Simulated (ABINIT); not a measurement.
# LiSiP (Cmmm) in ABINIT: single point with PBEsol

Aim: the single point of LiSiP with PBEsol.

All numbers are computed with ABINIT 10.8.3 (patched build); they aren't measurements. Logs are shortened: lines on timing, memory, paths and dates and some standing lists are left out, and cuts for length are marked. The log counts tension as positive stress, the text compression.

### 1 The crystal as given

It takes space group Cmmm (No. 65, orthorhombic). The conventional cell has a = 4.058 Å, b = 4.320 Å, c = 5.445 Å, α = 90.00°, β = 90.00°, γ = 90.00°. Li (site symmetry mmm) is surrounded by 2 Si at 2.72 Å and 4 Li at 2.96 Å. Around Si (site symmetry mmm) lie 4 P at 2.03 to 2.16 Å. P (site symmetry mmm) has 4 Si at 2.03 to 2.16 Å as nearest neighbours.

The cell was built by a generator and needn't be a form met in nature.

### 2 Single point, PBEsol

Contents of run.abi:

```
# Pseudopotentials
pp_dirpath "./"
pseudos "Li.upf, Si.upf, P.upf"

# Structure
acell 5.5998860112 5.5998860112 10.2896444477
rprim
     0.6846456011    -0.7288761218     0.0000000000
     0.6846456011     0.7288761218     0.0000000000
     0.0000000000     0.0000000000     1.0000000000
ntypat 3
znucl 3 14 15
natom 3
typat 1 2 3
xcart
     2.0288322600     0.0000000000     2.7225226750
     2.0288322600     0.0000000000     0.0000000000
     0.0000000000     0.0000000000     0.0000000000 Angstrom
chkprim 0
chksymtnons 0
tolsym 1.0e-6

# Plane-wave basis
ecut 33.0

# k points
kptopt 1
ngkpt 7 7 4
nshiftk 1
shiftk 0.0 0.0 0.0

# Exchange and correlation
ixc -116133

# Bands and occupations
nband 10
occopt 3
tsmear 0.00183747

# SCF cycle
nstep 100
tolvrs 1.0e-10

# Output
iomode 3
prtwf 0
prteig 0
prtebands 0
prtden 1
prtvha 1
prtvclmb 1
prtpot 1
prtelf 1
```

Potentials or basis: PseudoDojo NC SR PBEsol v0.4.1 standard.

The run is started by

```console
$ abinit run.abi > log 2>&1
```

run.abo:

```text
.Version 10.8.3 of ABINIT
 Symmetries : space group Cm m m (# 65); Bravais oC (1-face-center ortho.)
================================================================================
 Values of the parameters that define the memory need of the present run
     intxc =       0    ionmov =       0      iscf =       7    lmnmax =       6
     lnmax =       6     mgfft =      54  mpssoang =       3    mqgrid =    3001
     natom =       3  nloc_mem =       1    nspden =       1   nspinor =       1
    nsppol =       1      nsym =       8    n1xccc =    2501    ntypat =       3
    occopt =       3   xclevel =       2
       mpw =        2938          nfft =       48600          nkpt =          48
================================================================================
================================================================================

--------------------------------------------------------------------------------
------------- Echo of variables that govern the present computation ------------
--------------------------------------------------------------------------------
 -outvars: echo values of preprocessed input variables --------
            acell      5.5998860112E+00  5.5998860112E+00  1.0289644448E+01 Bohr
              amu      6.94100000E+00  2.80855000E+01  3.09737620E+01
          chkprim           0
      chksymtnons           0
             ecut      3.30000000E+01 Hartree
              ixc     -116133
         kptrlatt        7    0    0      0    7    0      0    0    4
          kptrlen      3.91992021E+01
            natom           3
            nband          10
            ngfft          30      30      54
             nkpt          48
            nstep         100
             nsym           8
           ntypat           3
           occopt           3
        prtebands           0
           prteig           0
           prtelf           1
           prtpot           1
         prtvclmb           1
           prtvha           1
            prtwf           0
            rprim      6.8464560110E-01 -7.2887612180E-01  0.0000000000E+00
                       6.8464560110E-01  7.2887612180E-01  0.0000000000E+00
                       0.0000000000E+00  0.0000000000E+00  1.0000000000E+00
          spgroup          65
           tolsym      1.00000000E-06
           tolvrs      1.00000000E-10
           tsmear      1.83747000E-03 Hartree
            typat      1  2  3
           xangst      2.0288322600E+00 -8.8224750544E-17  2.7225226750E+00
                       2.0288322600E+00 -8.8224750544E-17  1.8382772518E-09
                       1.3637037086E-09  3.9034654024E-26  1.8382772518E-09
            xcart      3.8339373268E+00 -1.6672061605E-16  5.1448222273E+00
                       3.8339373268E+00 -1.6672061605E-16  3.4738405495E-09
                       2.5770265262E-09  7.3764805525E-26  3.4738405495E-09
             xred      5.0000000034E-01  5.0000000034E-01  5.0000000034E-01
                       5.0000000034E-01  5.0000000034E-01  3.3760549911E-10
                       3.3608094085E-10  3.3608094085E-10  3.3760549911E-10
            znucl        3.00000   14.00000   15.00000

================================================================================

 chkinp: Checking input parameters for consistency.

================================================================================
== DATASET  1 ==================================================================

--- !DatasetInfo
iteration_state: {dtset: 1, }
dimensions: {natom: 3, nkpt: 48, mband: 10, nsppol: 1, nspinor: 1, nspden: 1, mpw: 2938, }
cutoff_energies: {ecut:  33.0, pawecutdg:  -1.0, }
electrons: {nelect:   1.20000000E+01, charge:   0.00000000E+00, occopt:   3.00000000E+00, tsmear:   1.83747000E-03, }
meta: {optdriver: 0, ionmov: 0, optcell: 0, iscf: 7, paral_kgb: 0, }
...

 Real(R)+Recip(G) space primitive vectors, cartesian coordinates (Bohr,Bohr^-1):
 R(1)=  3.8339373 -4.0816232  0.0000000  G(1)=  0.1304142 -0.1225003  0.0000000
 R(2)=  3.8339373  4.0816232  0.0000000  G(2)=  0.1304142  0.1225003  0.0000000
 R(3)=  0.0000000  0.0000000 10.2896444  G(3)=  0.0000000  0.0000000  0.0971851
 Unit cell volume ucvol=  3.2203886E+02 bohr^3
 Angles (23,13,12)=  9.00000000E+01  9.00000000E+01  9.35845159E+01 degrees

 getcut: wavevector=  0.0000  0.0000  0.0000  ngfft=  30  30  54
         ecut(hartree)=     33.000   => boxcut(ratio)=   2.02942

--- Pseudopotential description ------------------------------------------------
- pspini: atom type   1  psp file is ./Li.upf
12 -116133 1 -1 1944                          pspcod,pspxc,lmax,lloc,mmax
     nproj     2     2     0

- pspini: atom type   2  psp file is ./Si.upf
12 -116133 2 -1 1510                          pspcod,pspxc,lmax,lloc,mmax
     nproj     2     2     2

- pspini: atom type   3  psp file is ./P.upf
12 -116133 2 -1 1298                          pspcod,pspxc,lmax,lloc,mmax
     nproj     2     2     2

   2.13427755E+02                                ecore*ucvol(ha*bohr**3)
--------------------------------------------------------------------------------

================================================================================

--- !BeginCycle
iteration_state: {dtset: 1, }
solver: {iscf: 7, nstep: 100, nline: 4, wfoptalg: 0, }
tolerances: {tolvrs: 1.00E-10, }
...

     iter   Etot(hartree)      deltaE(h)  residm     vres2
 ETOT  1  -18.168317709505    -1.817E+01 5.828E-02 5.817E+02
 ETOT  2  -18.234034953109    -6.572E-02 5.554E-03 7.161E+00
 ETOT  3  -18.234648916450    -6.140E-04 2.467E-03 6.975E-01
 ETOT  4  -18.234697570606    -4.865E-05 1.267E-03 2.372E-02
 ETOT  5  -18.234701369094    -3.798E-06 8.470E-04 1.343E-03
 ETOT  6  -18.234701536645    -1.676E-07 4.327E-04 4.149E-05
 ETOT  7  -18.234701540238    -3.592E-09 4.732E-04 1.901E-06
 ETOT  8  -18.234701540372    -1.337E-10 2.534E-04 3.239E-08
 ETOT  9  -18.234701540374    -2.014E-12 1.875E-04 2.860E-10
 ETOT 10  -18.234701540374    -1.918E-13 1.765E-04 1.899E-12

 At SCF step   10       vres2   =  1.90E-12 < tolvrs=  1.00E-10 =>converged.

 Compute ELF
--------------------------------------------------------------------------------

 Compute kinetic energy density

 Compute gradient of the electron density
 Electron Localization Function (ELF) [min:0;max:1]
)     Maximum=    1.0000E+00  at reduced coord.    0.5000    0.5000    0.5000
)     Minimum=    4.6335E-08  at reduced coord.    0.0000    0.0000    0.0000
   Integrated=    1.2057E+02

--------------------------------------------------------------------------------
 End of ELF section

 Cartesian components of stress tensor (hartree/bohr^3)
  sigma(1 1)= -2.04219979E-03  sigma(3 2)=  0.00000000E+00
  sigma(2 2)= -1.30259628E-03  sigma(3 1)=  0.00000000E+00
  sigma(3 3)=  1.32760512E-04  sigma(2 1)=  0.00000000E+00

--- !ResultsGS
iteration_state: {dtset: 1, }
comment   : Summary of ground state results
lattice_vectors:
- [  3.8339373,  -4.0816232,   0.0000000, ]
- [  3.8339373,   4.0816232,   0.0000000, ]
- [  0.0000000,   0.0000000,  10.2896444, ]
lattice_lengths: [   5.59989,    5.59989,   10.28964, ]
lattice_angles: [ 90.000,  90.000,  93.585, ] # degrees, (23, 13, 12)
lattice_volume:   3.2203886E+02
convergence: {deltae: -1.918E-13, res2:  1.899E-12, residm:  1.765E-04, diffor: null, }
etotal    :  -1.82347015E+01
entropy   :   0.00000000E+00
fermie    :   2.01062978E-01
cartesian_stress_tensor: # hartree/bohr^3
- [ -2.04219979E-03,   0.00000000E+00,   0.00000000E+00, ]
- [  0.00000000E+00,  -1.30259628E-03,   0.00000000E+00, ]
- [  0.00000000E+00,   0.00000000E+00,   1.32760512E-04, ]
pressure_GPa:   3.1500E+01
xred      :
- [  5.0000E-01,   5.0000E-01,   5.0000E-01, Li]
- [  5.0000E-01,   5.0000E-01,   3.3761E-10, Si]
- [  3.3608E-10,   3.3608E-10,   3.3761E-10,  P]
cartesian_forces: # hartree/bohr
- [ -0.00000000E+00,  -0.00000000E+00,  -0.00000000E+00, ]
- [ -0.00000000E+00,  -0.00000000E+00,  -0.00000000E+00, ]
- [ -0.00000000E+00,  -0.00000000E+00,  -0.00000000E+00, ]
force_length_stats: {min:   0.00000000E+00, max:   0.00000000E+00, mean:   0.00000000E+00, }
...

 Integrated electronic density in atomic spheres:
 ------------------------------------------------
 Atom  Sphere_radius  Integrated_density
    1        2.00000          2.17111064
    2        2.00000          2.09668451
    3        2.00000          3.12751799
================================================================================

 ----iterations are completed or convergence reached----

 Mean square residual over all n,k,spin=   16.820E-07; max=  17.647E-05
 reduced coordinates (array xred) for    3 atoms
       0.500000000336      0.500000000336      0.500000000338
       0.500000000336      0.500000000336      0.000000000338
       0.000000000336      0.000000000336      0.000000000338
 rms dE/dt=  0.0000E+00; max dE/dt=  0.0000E+00; dE/dt below (all hartree)
    1       0.000000000000      0.000000000000      0.000000000000
    2       0.000000000000      0.000000000000      0.000000000000
    3       0.000000000000      0.000000000000      0.000000000000

 cartesian coordinates (angstrom) at end:
    1      2.02883226000000    -0.00000000000000     2.72252267500000
    2      2.02883226000000    -0.00000000000000     0.00000000183828
    3      0.00000000136370     0.00000000000000     0.00000000183828

 cartesian forces (hartree/bohr) at end:
    1     -0.00000000000000    -0.00000000000000    -0.00000000000000
    2     -0.00000000000000    -0.00000000000000    -0.00000000000000
    3     -0.00000000000000    -0.00000000000000    -0.00000000000000
 frms,max,avg= 0.0000000E+00 0.0000000E+00   0.000E+00  0.000E+00  0.000E+00 h/b

 cartesian forces (eV/Angstrom) at end:
    1     -0.00000000000000    -0.00000000000000    -0.00000000000000
    2     -0.00000000000000    -0.00000000000000    -0.00000000000000
    3     -0.00000000000000    -0.00000000000000    -0.00000000000000
 frms,max,avg= 0.0000000E+00 0.0000000E+00   0.000E+00  0.000E+00  0.000E+00 e/A
 length scales=  5.599886011200  5.599886011200 10.289644447700 bohr
              =  2.963332058771  2.963332058771  5.445045346323 angstroms
 Fermi (or HOMO) energy (hartree) =   0.20106   Average Vxc (hartree)=  -0.34132
 Eigenvalues (hartree) for nkpt=  48  k points:
 kpt#   1, nband= 10, wtk=  0.00510, kpt=  0.0000  0.0000  0.0000 (reduced coord)
  -1.51506   -0.39457   -0.04251    0.08232    0.12882    0.13118    0.24927    0.29774
   0.40712    0.51544
      occupation numbers for kpt#   1
   2.00000    2.00000    2.00000    2.00000    2.00000    2.00000    0.00000    0.00000
   0.00000    0.00000
 prteigrs : prtvol=0 or 1, do not print more k-points.

--- !EnergyTerms
iteration_state     : {dtset: 1, }
comment             : Components of total free energy in Hartree
kinetic             :  9.84026536159277E+00
hartree             :  4.00359694828329E+00
xc                  : -5.43358349211876E+00
Ewald energy        : -1.23526986521072E+01
psp_core            :  6.62739130853453E-01
local_psp           : -1.21768282814446E+01
non_local_psp       : -2.77779037654239E+00
internal            : -1.82342993614834E+01
'-kT*entropy'       : -4.02178890323856E-04
total_energy        : -1.82347015403738E+01
total_energy_eV     : -4.96191506695295E+02
band_energy         : -3.35179449707818E+00
...

 Cartesian components of stress tensor (hartree/bohr^3)
  sigma(1 1)= -2.04219979E-03  sigma(3 2)=  0.00000000E+00
  sigma(2 2)= -1.30259628E-03  sigma(3 1)=  0.00000000E+00
  sigma(3 3)=  1.32760512E-04  sigma(2 1)=  0.00000000E+00

-Cartesian components of stress tensor (GPa)         [Pressure=  3.1500E+01 GPa]
- sigma(1 1)= -6.00835922E+01  sigma(3 2)=  0.00000000E+00
- sigma(2 2)= -3.83237056E+01  sigma(3 1)=  0.00000000E+00
- sigma(3 3)=  3.90594913E+00  sigma(2 1)=  0.00000000E+00

== END DATASET(S) ==============================================================
================================================================================

 -outvars: echo values of variables after computation  --------
            acell      5.5998860112E+00  5.5998860112E+00  1.0289644448E+01 Bohr
           etotal     -1.8234701540E+01
            fcart     -0.0000000000E+00 -0.0000000000E+00 -0.0000000000E+00
                      -0.0000000000E+00 -0.0000000000E+00 -0.0000000000E+00
                      -0.0000000000E+00 -0.0000000000E+00 -0.0000000000E+00
            rprim      6.8464560110E-01 -7.2887612180E-01  0.0000000000E+00
                       6.8464560110E-01  7.2887612180E-01  0.0000000000E+00
                       0.0000000000E+00  0.0000000000E+00  1.0000000000E+00
           strten     -2.0421997898E-03 -1.3025962790E-03  1.3276051235E-04
                       0.0000000000E+00  0.0000000000E+00  0.0000000000E+00
           xangst      2.0288322600E+00 -8.8224750544E-17  2.7225226750E+00
                       2.0288322600E+00 -8.8224750544E-17  1.8382772518E-09
                       1.3637037086E-09  3.9034654024E-26  1.8382772518E-09
             xred      5.0000000034E-01  5.0000000034E-01  5.0000000034E-01
                       5.0000000034E-01  5.0000000034E-01  3.3760549911E-10
                       3.3608094085E-10  3.3608094085E-10  3.3760549911E-10
 Calculation completed.
```

Wall time 35 s (1 thread of Arm Neoverse V2, shared host); peak memory 0.08 GiB.

Results:

```yaml
Free_energy: -496.1915 eV
Pressure: 31.5 GPa
Band_gap_on_the_k_mesh: none (metal or under the smearing width)
Valence_electrons_inside_the_program's_atomic_spheres: Li 2.17; Si 2.10; P 3.13
```

Stress tensor (GPa, compression positive):
```
60.08  0.00  0.00
 0.00 38.32  0.00
 0.00  0.00 -3.91
```

Caveat: the pressure on the cell as given is tens of GPa.
